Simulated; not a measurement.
# Li2AgPd: the cost of one run

Method: DFT PBE, scalar-relativistic, plane waves, PAW.

1 further run of the same task is left out (it didn't finish).

### 1 Starting point

Symmetry: Pmmm, No. 47, orthorhombic system. The conventional cell has a = 3.752 Å, b = 4.012 Å, c = 4.319 Å, α = 90.00°, β = 90.00°, γ = 90.00°. Around Li (site symmetry mmm) lie 2 Li at 1.88 Å. Ag (site symmetry mmm) is surrounded by 4 Pd at 2.75 Å and 4 Li at 2.95 Å. Pd (site symmetry mmm) has 2 Li at 2.16 Å as nearest neighbours.

As a file:

```
CELL_PARAMETERS angstrom
3.75212 0.00000 0.00000
0.00000 4.01153 0.00000
0.00000 0.00000 4.31878
ATOMIC_POSITIONS crystal
Li 0.50000 0.00000 0.00000
Li 0.00000 0.00000 0.00000
Ag 0.50000 0.50000 0.50000
Pd 0.00000 0.00000 0.50000
```

Recipe of the guess: random cell by space group and Wyckoff sites (Pmmm, No. 47). The dimensions are guesses.

### 2 Probe: one point on a coarse mesh

Contents of input.yaml:

```yaml
crystal:
  lattice:
    - [3.75211503, 0.0, 0.0]
    - [0.0, 4.01153191, 0.0]
    - [0.0, 0.0, 4.31877589]
  atoms:
    - { symbol: Li, position: [0.5, 0.0, 0.0] }
    - { symbol: Li, position: [0.0, 0.0, 0.0] }
    - { symbol: Ag, position: [0.5, 0.5, 0.5] }
    - { symbol: Pd, position: [0.0, 0.0, 0.5] }
basis:
  ecutwfc: 420
kpoints:
  mp_grid: { grid: [4, 4, 4] }
hamiltonian:
  xc: pbe
scf:
  occupations: { method: gaussian, width: 0.1 }
  lower_state_search: "off"
output:
  forces: true
  stress: true
  eigenvalues: true
```

Run with:

```
> dft run input.yaml --threads 1 --pin off --max-ram 2560MiB --backend cpu --events-out ev --progress --plain --runs-dir out
```

Q: Estimate wall time and peak memory on 1 thread of Intel Xeon Platinum 8488C (Sapphire Rapids), shared host.

About 1.7 s, with a peak of 0.41 GiB.
